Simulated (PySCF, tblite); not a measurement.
# C₅H₉BrSSi₂: geometry, infrared bands and NMR shifts

Wanted: the infrared bands and NMR shifts of C₅H₉BrSSi₂ (`C#C[C@@H]1CCS[SiH2][Si@H]1Br`), by calculation.

Programs: tblite 0.8.0 and PySCF 2.14.0, with density-fitted response routines of our own. Each step states its level of theory. These are calculated values for one molecule in the gas phase, unless marked as measured. Atoms count from 0, in the outputs and in this text.

### 1 Starting geometry

18 atoms, charge 0, multiplicity 1; geometry from: force field or distance geometry start.

Bonds of the start (Å): C0–C1 1.23, C1–C2 1.45, C2–C3 1.47, C3–C4 1.43, C4–S5 1.79, S5–Si6 2.15, Si6–Si7 2.25, Si7–Br8 2.25, Si7–C2 1.88, C0–H9 1.06, C2–H10 1.12, C3–H11 1.14, C3–H12 1.11, C4–H13 1.14, C4–H14 1.13, Si6–H15 1.47, Si6–H16 1.46, Si7–H17 1.46.

### 2 Relaxing the molecule with GFN2-xTB

Job settings and geometry (Å):

```
{"job": {"kind": "relax", "xc": "GFN2-xTB", "basis": "xTB"}, "charge": 0, "multiplicity": 1}
C      2.886900    -1.787300    -0.668700
C      1.838300    -1.149800    -0.668000
C      0.610300    -0.375400    -0.647700
C      0.830700     0.983500    -0.125900
C     -0.091400     2.079800    -0.198200
S     -1.849800     1.928000     0.068800
Si    -2.567100    -0.056800    -0.319300
Si    -0.778700    -1.308500     0.214600
Br    -1.063600    -3.366400    -0.652000
H      3.793900    -2.333700    -0.680300
H      0.297600    -0.285800    -1.722100
H      1.068800     0.832400     0.983100
H      1.812300     1.310000    -0.537200
H      0.024300     2.565500    -1.222300
H      0.252800     2.906200     0.499400
H     -3.740600    -0.399000     0.497900
H     -2.770200    -0.171700    -1.757700
H     -0.563300    -1.364700     1.659200
```

Started as:

```console
$ OMP_NUM_THREADS=1 python probes_run.py task.json out
```

The driver reads the jobs from task.json and runs them one after another.

The log of the run:

```text
step      E/eV     max force
  0    -708.69087    4.660
  1    -708.90991    8.253
  2    -708.98517    4.416
  3    -709.18660    1.128
  4    -709.21196    0.419
  5    -709.24100    0.908
  6    -709.27402    0.897
  7    -709.30145    0.475
  8    -709.33153    0.449
  9    -709.35641    0.503
 10    -709.37420    0.472
 11    -709.38772    0.261
 12    -709.40156    0.365
 13    -709.41415    0.371
 14    -709.42441    0.292
 15    -709.43333    0.290
 16    -709.44288    0.245
 17    -709.45307    0.276
 18    -709.46347    0.281
 19    -709.47351    0.224
 20    -709.48258    0.202
 21    -709.49015    0.207
 22    -709.49690    0.180
 23    -709.50371    0.196
 24    -709.51083    0.224
 25    -709.51859    0.252
 26    -709.52661    0.220
 27    -709.53346    0.163
 28    -709.53851    0.159
 29    -709.54252    0.189
 30    -709.54644    0.182
 31    -709.55069    0.187
 32    -709.55462    0.164
 33    -709.55741    0.116
 34    -709.55898    0.125
 35    -709.56015    0.089
 36    -709.56129    0.080
 37    -709.56325    0.069
 38    -709.56428    0.073
 39    -709.56606    0.095
 40    -709.56730    0.102
 41    -709.56848    0.086
 42    -709.56952    0.082
 43    -709.57076    0.097
 44    -709.57210    0.098
 45    -709.57336    0.078
 46    -709.57441    0.074
 47    -709.57550    0.091
 48    -709.57693    0.093
 49    -709.57861    0.115
 50    -709.57994    0.081
 51    -709.58067    0.053
 52    -709.58119    0.061
 53    -709.58193    0.073
 54    -709.58306    0.093
 55    -709.58450    0.094
 56    -709.58584    0.091
 57    -709.58693    0.099
 58    -709.58796    0.081
 59    -709.58904    0.089
 60    -709.59005    0.083
 61    -709.59090    0.087
 62    -709.59175    0.097
 63    -709.59281    0.085
 64    -709.59407    0.097
 65    -709.59517    0.082
 66    -709.59589    0.081
 67    -709.59658    0.077
 68    -709.59744    0.074
 69    -709.59933    0.105
 70    -709.60064    0.101
 71    -709.60191    0.092
 72    -709.60260    0.056
 73    -709.60314    0.050
 74    -709.60359    0.051
 75    -709.60411    0.051
 76    -709.60473    0.059
 77    -709.60547    0.072
 78    -709.60618    0.103
 79    -709.60668    0.070
 80    -709.60703    0.067
 81    -709.60733    0.046
 82    -709.60766    0.047
 83    -709.60792    0.092
 84    -709.60819    0.056
 85    -709.60839    0.045
 86    -709.60856    0.046
 87    -709.60871    0.066
 88    -709.60888    0.070
 89    -709.60906    0.049
 90    -709.60922    0.025
 91    -709.60934    0.032
 92    -709.60942    0.041
 93    -709.60950    0.041
 94    -709.60962    0.033
 95    -709.60976    0.032
 96    -709.60987    0.021
 97    -709.60994    0.021
 98    -709.61000    0.019
 99    -709.61006    0.020
100    -709.61014    0.026
101    -709.61022    0.025
102    -709.61029    0.018
103    -709.61034    0.016
104    -709.61040    0.016
105    -709.61046    0.020
106    -709.61050    0.016
107    -709.61053    0.021
108    -709.61054    0.019
109    -709.61056    0.013
110    -709.61061    0.019
111    -709.61066    0.021
112    -709.61072    0.020
113    -709.61076    0.013
114    -709.61077    0.009
```

Relaxation path: (not every step is listed)

| step | energy from step 0 (eV) | largest force (eV/Å) |
| --- | --- | --- |
| 0 | 0.0000 | 4.6600 |
| 1 | -0.2190 | 8.2526 |
| 2 | -0.2943 | 4.4161 |
| 3 | -0.4957 | 1.1283 |
| 4 | -0.5211 | 0.4193 |
| 5 | -0.5501 | 0.9084 |
| 6 | -0.5831 | 0.8970 |
| 7 | -0.6106 | 0.4749 |
| 8 | -0.6407 | 0.4491 |
| 18 | -0.7726 | 0.2807 |
| 28 | -0.8476 | 0.1589 |
| 38 | -0.8734 | 0.0732 |
| 48 | -0.8861 | 0.0935 |
| 58 | -0.8971 | 0.0813 |
| 68 | -0.9066 | 0.0741 |
| 78 | -0.9153 | 0.1027 |
| 88 | -0.9180 | 0.0703 |
| 98 | -0.9191 | 0.0194 |
| 108 | -0.9197 | 0.0192 |
| 109 | -0.9197 | 0.0127 |
| 110 | -0.9197 | 0.0192 |
| 111 | -0.9198 | 0.0212 |
| 112 | -0.9198 | 0.0200 |
| 113 | -0.9199 | 0.0135 |
| 114 | -0.9199 | 0.0086 |

Distances of close pairs at the start and the end, largest changes first:

| bond | before (Å) | after (Å) | change (Å) |
| --- | --- | --- | --- |
| C3–C4 | 1.434 | 1.524 | +0.090 |
| Si6–Si7 | 2.247 | 2.312 | +0.065 |
| C2–C3 | 1.472 | 1.536 | +0.064 |
| C4–S5 | 1.785 | 1.838 | +0.053 |
| C3–H11 | 1.144 | 1.093 | -0.051 |
| C4–H13 | 1.139 | 1.091 | -0.048 |
| C4–H14 | 1.135 | 1.090 | -0.045 |
| C2–Si7 | 1.882 | 1.925 | +0.043 |

The next job starts from the end point, and lists it.

### 3 Infrared spectrum with GFN2-xTB

Job settings and geometry (Å):

```
{"job": {"kind": "ir", "xc": "GFN2-xTB", "basis": "xTB"}, "charge": 0, "multiplicity": 1}
C      2.928552    -1.817522    -0.280716
C      1.956320    -1.153568    -0.498040
C      0.756047    -0.375317    -0.718210
C      0.904136     1.011390    -0.074895
C     -0.202629     1.994044    -0.439579
S     -1.703604     1.907220     0.616841
Si    -2.583316     0.077719    -0.089772
Si    -0.758718    -1.340905    -0.025819
Br    -1.041070    -3.120931    -1.361876
H      3.792947    -2.387557    -0.114044
H      0.641049    -0.243252    -1.803051
H      0.959612     0.914623     1.012289
H      1.854716     1.441089    -0.408217
H     -0.513512     1.883201    -1.479423
H      0.148079     3.015162    -0.293337
H     -3.654060    -0.193423     0.854429
H     -3.126061     0.325250    -1.428003
H     -0.367249    -1.930904     1.255007
```

The log of the run:

```text
mode    cm-1     km/mol
  1      35.1      2.75
  2      69.0      4.76
  3      75.2      8.21
  4     110.5      1.12
  5     123.2      7.43
  6     159.3     10.89
  7     178.0      2.34
  8     219.7      2.58
  9     270.1      2.36
 10     333.1     11.26
 11     375.0     13.93
 12     389.7      6.34
 13     417.5      6.48
 14     466.6      2.15
 15     480.4     48.67
 16     510.1      2.03
 17     557.0      9.36
 18     587.1    510.80
 19     616.7     60.25
 20     644.3    361.26
 21     653.8     21.14
 22     668.0     15.48
 23     677.4     11.33
 24     704.5     17.36
 25     756.6    190.03
 26     843.7      6.31
 27     937.5     12.90
 28    1019.0      9.49
 29    1034.1     17.68
 30    1076.9      6.50
 31    1118.6      8.01
 32    1169.8      2.95
 33    1223.9      3.92
 34    1265.6      9.35
 35    1273.4      8.32
 36    1338.4      4.23
 37    1452.7      5.23
 38    1487.4      7.02
 39    2226.4     70.93
 40    2249.2    302.89
 41    2281.5     19.58
 42    2339.3    215.75
 43    2879.9     34.69
 44    2942.6     26.69
 45    2964.8      9.11
 46    2980.4     24.15
 47    3003.5      6.73
 48    3398.7      7.30
```

The strongest bands and the atoms that carry them (share of the mass-weighted mode):

| cm⁻¹ | km/mol | atoms |
| --- | --- | --- |
| 480 | 48.7 | Si7 33 %, Si6 30 %, S5 21 % |
| 587 | 510.8 | H17 52 %, Si7 16 %, H15 15 %, H16 11 % |
| 617 | 60.2 | H9 49 %, C2 14 %, Si7 13 % |
| 644 | 361.3 | H17 57 %, H16 11 %, Si7 10 % |
| 757 | 190.0 | H16 48 %, H15 44 % |
| 2226 | 70.9 | H16 87 %, H17 10 % |
| 2249 | 302.9 | H17 86 %, H16 10 % |
| 2339 | 215.8 | H15 96 % |

### 4 Nuclear shieldings: PBE0/pcSseg-1

Same as in step 3 but for these lines:

```diff
@@ -1,2 +1,2 @@
-{"job": {"kind": "ir", "xc": "GFN2-xTB", "basis": "xTB"}, "charge": 0, "multiplicity": 1}
+{"job": {"kind": "nmr", "xc": "PBE0", "basis": "pcSseg-1"}, "charge": 0, "multiplicity": 1}
 C      2.928552    -1.817522    -0.280716
```

With the program's defaults for keys left out, this is: GIAO PBE0/pcSseg-1 NMR shielding, non-relativistic, gas phase.

The log of the run:

```text
coarse grid: 74624 points
cycle   1  E = -3745.9750461435  dE = -1.493e-01  |g| = 7.888e-01  |ddm| = 4.323e+00
cycle   2  E = -3745.9733587876  dE =  1.687e-03  |g| = 5.262e-01  |ddm| = 1.277e+00
cycle   3  E = -3746.0255242525  dE = -5.217e-02  |g| = 1.838e-01  |ddm| = 8.910e-01
cycle   4  E = -3746.0339552194  dE = -8.431e-03  |g| = 8.009e-02  |ddm| = 2.780e-01
cycle   5  E = -3746.0353340693  dE = -1.379e-03  |g| = 2.520e-02  |ddm| = 7.969e-02
cycle   6  E = -3746.0354887459  dE = -1.547e-04  |g| = 3.977e-03  |ddm| = 2.690e-02
cycle   7  E = -3746.0354924004  dE = -3.655e-06  |g| = 1.112e-03  |ddm| = 7.240e-03
final grid: 153064 points
cycle   8  E = -3746.0355408154  dE =  7.332e-08  |g| = 1.500e-03  |ddm| = 6.803e-03
cycle   9  E = -3746.0355403278  dE =  4.876e-07  |g| = 2.081e-03  |ddm| = 5.037e-03
cycle  10  E = -3746.0355414004  dE = -1.073e-06  |g| = 1.458e-04  |ddm| = 2.821e-03
cycle  11  E = -3746.0355414057  dE = -5.292e-09  |g| = 4.904e-05  |ddm| = 1.948e-04
cycle  12  E = -3746.0355414062  dE = -5.275e-10  |g| = 1.847e-05  |ddm| = 5.467e-05
converged SCF energy = -3746.0355414062

GIAO shielding tensors (ppm)
atom      isotropic    diamagn.    paramagn.     s11        s22        s33       span
  0 C      108.753     258.315    -149.562     37.923     43.439    244.897    206.974
  1 C       97.208     256.019    -158.811     -6.526      2.618    295.532    302.058
  2 C      158.261     252.343     -94.082    143.358    159.395    172.030     28.672
  3 C      145.413     247.317    -101.904    130.180    135.223    170.836     40.656
  4 C      153.579     248.984     -95.406    137.503    157.374    165.859     28.356
  5 S      649.132    1056.434    -407.303    416.737    605.023    925.635    508.898
  6 Si     404.189     878.293    -474.103    363.910    401.432    447.226     83.317
  7 Si     362.951     876.325    -513.374    308.794    379.274    400.785     91.991
  8 Br    2733.539    3123.538    -390.000   2557.817   2779.236   2863.563    305.747
  9 H       30.002      34.094      -4.092     24.449     24.944     40.611     16.162
 10 H       29.529      29.481       0.048     26.664     29.608     32.315      5.651
 11 H       29.774      30.548      -0.774     26.639     29.611     33.073      6.433
 12 H       29.115      30.247      -1.132     22.854     29.238     35.254     12.400
 13 H       29.404      30.322      -0.918     25.152     28.685     34.373      9.221
 14 H       28.846      29.214      -0.369     21.653     28.059     36.825     15.172
 15 H       27.000      27.645      -0.645     23.097     25.032     32.870      9.773
 16 H       26.683      27.809      -1.126     22.311     25.717     32.022      9.711
 17 H       26.276      27.712      -1.436     22.468     25.157     31.201      8.734
```

Run time: 77 s. Hardware: 1 thread of Arm Neoverse V1, shared host; peak memory 1.2 GiB.

Shifts follow as δ = σ(reference) − σ, with reference shieldings (ppm) from runs at the same level and on the same kind of geometry: ¹H TMS 31.72, ¹³C TMS 186.9, ²⁹Si TMS 349.2, ³³S CS2 504, ⁷⁹Br HBr 2622. The references are single molecules in the gas phase.

| atoms | environment | σ (ppm) | δ (ppm) | δ scaled to CDCl3 |
| --- | --- | --- | --- | --- |
| C1 | alkyne carbon | 97.2 | 89.7 | 85.6 |
| C0 | terminal alkyne carbon | 108.8 | 78.2 | 74.4 |
| C3 | sp3 CH2 in a ring | 145.4 | 41.5 | 38.6 |
| C4 | sp3 CH2 bonded to S | 153.6 | 33.3 | 26.2 |
| C2 | propargylic sp3 CH bonded to Si | 158.3 | 28.7 | 26.1 |
| H17 | hydrogen on a silicon bonded to C, Br, Si, in a 6-membered ring | 26.28 | 5.44 | – |
| H16 | hydrogen on a silicon bonded to S, Si, in a 6-membered ring | 26.68 | 5.03 | – |
| H15 | hydrogen on a silicon bonded to S, Si, in a 6-membered ring | 27.00 | 4.72 | – |
| H14 | hydrogen on an sp3 CH2 bonded to S | 28.85 | 2.87 | 2.81 |
| H12 | hydrogen on an sp3 CH2 in a ring | 29.11 | 2.60 | 2.56 |
| H13 | hydrogen on an sp3 CH2 bonded to S | 29.40 | 2.31 | 2.29 |
| H10 | hydrogen on a propargylic sp3 CH bonded to Si | 29.53 | 2.19 | 2.17 |
| H11 | hydrogen on an sp3 CH2 in a ring | 29.77 | 1.94 | 1.94 |
| H9 | hydrogen on a terminal alkyne carbon | 30.00 | 1.72 | 1.72 |
| S5 | sulfur bonded to C, Si, in a 6-membered ring | 649 | -145 | – |
| Si7 | silicon bonded to C, Br, Si, H, in a 6-membered ring | 363.0 | -13.8 | – |
| Si6 | silicon bonded to S, Si, 2 H, in a 6-membered ring | 404.2 | -55.0 | – |
| Br8 | bromine bonded to Si | 2734 | -111 | – |

The scaled column applies a straight-line fit of computed shieldings to shifts measured in CDCl3, with any fitted terms for Cl, Br or S neighbours (root-mean-square error 0.16 ppm for H, 1.9 ppm for C).

Charges from the same density, by scheme (e):

| atoms | Mulliken | IAO | Hirshfeld | ESP fit |
| --- | --- | --- | --- | --- |
| C0 | -0.39 | -0.25 | -0.12 | -0.32 |
| C1 | 0.32 | -0.03 | -0.04 | -0.24 |
| C2 | -0.54 | -0.38 | -0.10 | 0.24 |
| C3 | -0.17 | -0.25 | -0.07 | -0.01 |
| C4 | -0.33 | -0.33 | -0.06 | -0.30 |
| S5 | -0.25 | -0.19 | -0.09 | -0.27 |
| Si6 | 0.31 | 0.40 | 0.22 | 0.28 |
| Si7 | 0.61 | 0.57 | 0.26 | -0.10 |
| Br8 | -0.37 | -0.27 | -0.13 | -0.12 |

Mayer bond orders: C0–C1 2.48, C1–C2 1.08, C2–C3 1.00, C3–C4 1.01, C4–S5 1.00, S5–Si6 0.92, Si6–Si7 0.87, Si7–Br8 0.91, Si7–C2 0.81.

Ring of atoms C2, C3, C4, S5, Si6, Si7: NICS(0) -2.4, NICS(1) -2.0, NICS(1)zz 5.1 ppm (means of both faces).

The fields below are evaluated on a grid from the run's orbitals.

Frontier orbitals at PBE0/pcSseg-1, with the share of their density that lies nearest to each atom:

| orbital | energy (eV) | lies on |
| --- | --- | --- |
| HOMO | -7.00 | S5 62 %; Si6, Si7 about 6 % each |
| LUMO | -0.89 | Si7 22 %; Si6 17 %; S5 12 % |

ELF in a plane through or near 9 of the atoms.

Ten even steps from '0' (0.00) to '9' (1.00):
```
0000000000000000000000000000
0000000000000000000000000000
0000000000000000000000000000
0000000000000004630000000000
0000000000042009990000000000
0000000000899119990000000000
0000000000899647861354000000
0000001210288293176887200000
0000025676247455576887200000
0004887685756720158852000000
0008995882666851344520000000
0007998687548317818121000000
0000123553011773922164000000
0000000100024115863664000000
0000000000245652111332000000
0000000001577652000000000000
0000000001467763000000000000
0000000000145541000000000000
0000000000000000000000000000
0000000000000000000000000000
```
The map spans 14.1 Å across and 11.7 Å up, centred on the molecule. Atoms in the plane (x, y in Å): C0 (-3.4, -0.3), C1 (-2.3, -0.1), C3 (-0.3, 1.3), C4 (1.1, 1.7), Si6 (2.3, -1.1), Si7 (0.1, -1.5), H9 (-4.5, -0.4), H12 (-1.0, 2.1), H14 (1.2, 2.7).

On the surface of density 0.002 e/bohr³ the electrostatic potential runs from -0.85 V near C0 to 1.39 V near H9.

### 5 What came out

| quantity | value |
| --- | --- |
| strongest single infrared mode (GFN2-xTB) | 587 cm⁻¹, 511 km/mol |
| zero-point energy (GFN2-xTB) | 75.2 kcal/mol |
| ¹³C shifts against TMS (PBE0/pcSseg-1) | 89.7, 78.2, 41.5, 33.3, 28.7 ppm |
| ¹H shifts against TMS (PBE0/pcSseg-1) | 5.44, 5.03, 4.72, 2.87, 2.60, 2.31, 2.19, 1.94, 1.72 ppm |
| ³³S shifts against CS2 (PBE0/pcSseg-1) | -145 ppm |
| ²⁹Si shifts against TMS (PBE0/pcSseg-1) | -13.8, -55.0 ppm |
| ⁷⁹Br shifts against HBr (PBE0/pcSseg-1) | -111 ppm |
| surface potential, least and greatest | -0.85 V and 1.39 V |

The optimisation took 114 steps and gained 0.920 eV; among the close pairs (by a distance rule), C3–C4 changed most, from 1.434 to 1.524 Å. All 48 modes are real, so the xTB geometry is a minimum. The strongest single mode, at 587 cm⁻¹, moves mainly H17. Unscaled tight-binding wavenumbers are off by several per cent, some by more. Its intensities can rank the bands wrongly. At PBE0/pcSseg-1: Shielding is most anisotropic at S5 (span 509 ppm, paramagnetic term -407 ppm). By nearest atom (PBE0/pcSseg-1), the HOMO sits on S5 62 %; Si6, Si7 about 6 % each and the LUMO on Si7 22 %; Si6 17 %. Spin-orbit coupling is left out, which matters for shieldings and couplings at and beside the heavy atoms.
